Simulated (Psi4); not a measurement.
# AlGeH4Cl (SMILES [Cl][AlH][GeH3]) at HF/def2-SVP

Aim: the vertical singlet–triplet gap of AlGeH4Cl at HF/def2-SVP, from 2 runs. 

Program for the calculation: Psi4 1.11.

2 further runs of the same task are left out: 2 set aside as unsound or not needed.

### 1 The molecule

AlGeH4Cl has 7 atoms, charge 0, and is taken as a singlet. As SMILES, `[Cl][AlH][GeH3]`. Geometry: relaxed at PBE0-D4/def2-TZVP.

Bond lengths: Cl1–Al2 2.102 Å, Al2–Ge3 2.467 Å, Al2–H4 1.580 Å, Ge3–H5 1.540 Å, Ge3–H6 1.540 Å, Ge3–H7 1.540 Å. Angles: Cl1–Al2–Ge3 116.8°, Cl1–Al2–H4 116.5°, Ge3–Al2–H4 126.7°, Al2–Ge3–H5 111.0°, Al2–Ge3–H6 111.0°, Al2–Ge3–H7 112.3°, H5–Ge3–H6 107.2°, H5–Ge3–H7 107.6°, H6–Ge3–H7 107.6°.

### 2 The energy at HF/def2-SVP

Contents of job.dat:

```
memory 2.2 GB

molecule m {
  0 1
  Cl    -2.499300    -1.527200    -0.126900
  Al    -0.425400    -1.314700     0.144500
  Ge     0.501100     0.959800    -0.093300
  H      0.379500    -2.632000     0.480000
  H      0.225700     1.522500    -1.499900
  H     -0.144000     1.926400     0.916800
  H      2.023700     0.997300     0.133100
  symmetry c1
}

set {
  basis         def2-SVP
  puream        true
  e_convergence 1e-09
  d_convergence 1e-08
  scf_type      pk
}

E = energy("scf")
```

The run is started by

```
psi4 -i job.dat -o job.out -n 1
```

job.out:

```text
[...]
  Running in c1 symmetry.
[...]
  Nuclear repulsion =  276.638620203239952
[...]
  Multiplicity = 1
[...]
  Nalpha       = 33
  Nbeta        = 33
[...]
    Number of basis functions: 88
[...]
   @RHF iter   1: -2777.46837317372956   -3.17729e+00   2.42828e-02 DIIS/ADIIS
[...]
   @RHF iter  11: -2778.69438536077405   -3.18323e-12   4.26979e-09 DIIS
[...]
    Orbital Energies [Eh]
    ---------------------
    Doubly Occupied:
       1A   -405.192723     2A   -104.777121     3A    -58.496314
       4A    -52.121314     5A    -46.222425     6A    -46.222221
       7A    -46.222195     8A    -10.541142     9A     -8.015328
      10A     -8.013571    11A     -8.013326    12A     -7.176793
      13A     -5.154692    14A     -5.154591    15A     -5.154370
      16A     -4.930470    17A     -3.248773    18A     -3.247050
      19A     -3.245196    20A     -1.628295    21A     -1.628237
      22A     -1.626159    23A     -1.624590    24A     -1.624558
      25A     -1.072989    26A     -0.729684    27A     -0.571820
      28A     -0.490860    29A     -0.474373    30A     -0.467394
      31A     -0.464652    32A     -0.464464    33A     -0.379692
[...]
  @RHF Final Energy: -2778.69438536077405
   => Energetics <=
    Nuclear Repulsion Energy =            276.6386202032399524
    One-Electron Energy =               -4421.8712460974902569
    Two-Electron Energy =                1366.5382405334760278
    Total Energy =                      -2778.6943853607745041
[...]
 Multipole Moments:
 ------------------------------------------------------------------------------------
     Multipole            Electronic (a.u.)      Nuclear  (a.u.)        Total (a.u.)
 ------------------------------------------------------------------------------------
 L = 1.  Multiply by 2.5417464519 to convert [e a0] to [Debye]
 Dipole X            :          3.3477216           -2.8520298            0.4956918
 Dipole Y            :          5.5179993           -5.5384974           -0.0204981
 Dipole Z            :         -0.4126212            0.4896396            0.0770185
 Magnitude           :                                                    0.5020582
[...]
```

It took 3.9 s on 1 thread of Intel Xeon Platinum 8259CL at 2.50GHz (Skylake/Cascade Lake), shared host; peak memory 0.32 GiB.

### 3 The triplet: energy and forces at UHF/def2-SVP

Contents of run.py:

```python
import psi4

psi4.set_memory('2200 MB')
psi4.set_num_threads(1)
psi4.core.set_output_file('output.dat', False)

mol = psi4.geometry("""
0 3
Cl
Al 1 2.10235
Ge 2 2.467448 1 116.81684
H 2 1.57978 1 116.47063 3 -179.98333
H 3 1.539805 2 110.96145 4 120.14958
H 3 1.539731 5 107.15321 2 -121.30659
H 3 1.539797 6 107.61051 5 115.45923
symmetry c1
no_reorient
no_com
""")

psi4.set_options({
    'basis': 'def2-SVP',
    'reference': 'uhf',
    'puream': True,
    'e_convergence': 1e-09,
    'd_convergence': 1e-08,
    'scf_type': 'pk',
    'maxiter': 100,
})

result, w = psi4.gradient('scf', molecule=mol, return_wfn=True)
psi4.oeprop(w, 'WIBERG_LOWDIN_INDICES', 'LOWDIN_CHARGES', 'MAYER_INDICES', title='SCF')
print('gradient / Eh bohr^-1')
print(result.np.round(6))
print(f'energy = {w.energy():.10f} Eh')
for k, v in sorted(psi4.core.scalar_variables().items()):
    print(f'{k:45s} {v:18.10f}')
```

The run is started by

```
python run.py
```

output.dat:

```text
[...]
  Running in c1 symmetry.
[...]
  Nuclear repulsion =  276.638634819285130
[...]
  Multiplicity = 3
[...]
  Nalpha       = 34
  Nbeta        = 32
[...]
    Number of basis functions: 88
[...]
   @UHF iter   1: -2777.20079280606979   -2.90971e+00   2.44507e-02 ADIIS/DIIS
[...]
   @UHF iter  19: -2778.54182198859507   -5.91172e-12   6.77571e-09 DIIS
[...]
   @S^2 Observed:                2.007156981E+00
[...]
    Orbital Energies [Eh]
    ---------------------
    Alpha Occupied:
       1A   -405.267560     2A   -104.763992     3A    -58.483623
       4A    -52.194886     5A    -46.298104     6A    -46.295091
       7A    -46.294987     8A    -10.527714     9A     -8.002208
      10A     -8.000646    11A     -8.000241    12A     -7.252739
      13A     -5.237206    14A     -5.227190    15A     -5.226612
      16A     -4.921216    17A     -3.243318    18A     -3.241151
      19A     -3.235472    20A     -1.706991    21A     -1.706373
      22A     -1.703791    23A     -1.696753    24A     -1.696498
      25A     -1.061799    26A     -0.808131    27A     -0.593766
      28A     -0.531981    29A     -0.529029    30A     -0.487603
      31A     -0.477258    32A     -0.462021    33A     -0.429404
      34A     -0.216572
[...]
  @UHF Final Energy: -2778.54182198859507
   => Energetics <=
    Nuclear Repulsion Energy =            276.6386348192851301
    One-Electron Energy =               -4419.7165846078187315
    Two-Electron Energy =                1364.5361277999381855
    Total Energy =                      -2778.5418219885950748
  UHF NO Occupations:
  HONO-2 :   32  A 1.9981961
  HONO-1 :   33  A 1.0000000
[...]
 Multipole Moments:
 ------------------------------------------------------------------------------------
     Multipole            Electronic (a.u.)      Nuclear  (a.u.)        Total (a.u.)
 ------------------------------------------------------------------------------------
 L = 1.  Multiply by 2.5417464519 to convert [e a0] to [Debye]
 Dipole X            :          0.0003847           -0.0013303           -0.0009455
 Dipole Y            :         -6.4874659            5.3002252           -1.1872407
 Dipole Z            :          4.4799603           -3.3100416            1.1699187
 Magnitude           :                                                    1.6668087
[...]
  -Total Gradient:
     Atom            X                  Y                   Z
    ------   -----------------  -----------------  -----------------
       1        0.000019793370     0.008503902777     0.010034769048
       2       -0.000116201079    -0.043421681537     0.008012912413
       3        0.000031919691     0.045804008219    -0.024367951212
       4        0.000018990994     0.010129344264    -0.008339787916
       5        0.001474487995    -0.004512041662     0.004809135042
       6       -0.001431743662    -0.004604151492     0.004859289662
       7        0.000002752690    -0.011899380434     0.004991633129
[...]
```

The script printed:

```text
gradient / Eh bohr^-1
[[ 2.0000e-05  8.5040e-03  1.0035e-02]
 [-1.1600e-04 -4.3422e-02  8.0130e-03]
 [ 3.2000e-05  4.5804e-02 -2.4368e-02]
 [ 1.9000e-05  1.0129e-02 -8.3400e-03]
 [ 1.4740e-03 -4.5120e-03  4.8090e-03]
 [-1.4320e-03 -4.6040e-03  4.8590e-03]
 [ 3.0000e-06 -1.1899e-02  4.9920e-03]]
energy = -2778.5418219886 Eh
CURRENT ENERGY                                  -2778.5418219886
CURRENT REFERENCE ENERGY                        -2778.5418219886
DD SOLVATION ENERGY                                 0.0000000000
HF KINETIC ENERGY                                2778.4512780080
HF POTENTIAL ENERGY                             -5556.9930999965
HF TOTAL ENERGY                                 -2778.5418219886
HF VIRIAL RATIO                                     2.0000325879
NUCLEAR REPULSION ENERGY                          276.6386348193
ONE-ELECTRON ENERGY                             -4419.7165846078
PCM POLARIZATION ENERGY                             0.0000000000
PE ENERGY                                           0.0000000000
SCF ITERATION ENERGY                            -2778.5418219886
SCF ITERATIONS                                     19.0000000000
SCF TOTAL ENERGY                                -2778.5418219886
TWO-ELECTRON ENERGY                              1364.5361277999
```

It took 9.3 s on 1 thread of Intel Xeon Platinum 8259CL at 2.50GHz (Skylake/Cascade Lake), shared host; peak memory 0.32 GiB.

### 4 Results

At HF/def2-SVP:

```
                                        quantity           value
                           singlet: total energy  -2778.69439 Eh
                          singlet: dipole moment          1.28 D
                            singlet: HOMO energy       -10.33 eV
                            singlet: LUMO energy         0.87 eV
                          singlet: HOMO–LUMO gap        11.21 eV
                           triplet: total energy  -2778.54182 Eh
                          triplet: dipole moment          4.24 D
     triplet: HOMO energy (highest over α and β)        -5.89 eV
      triplet: LUMO energy (lowest over α and β)        -2.61 eV
                                   triplet: ⟨S²⟩           2.007
               triplet: largest force on an atom      2.668 eV/Å
vertical energy of the triplet above the singlet        4.151 eV
```

At this shape the triplet lies 4.15 eV (96 kcal/mol) above the singlet.
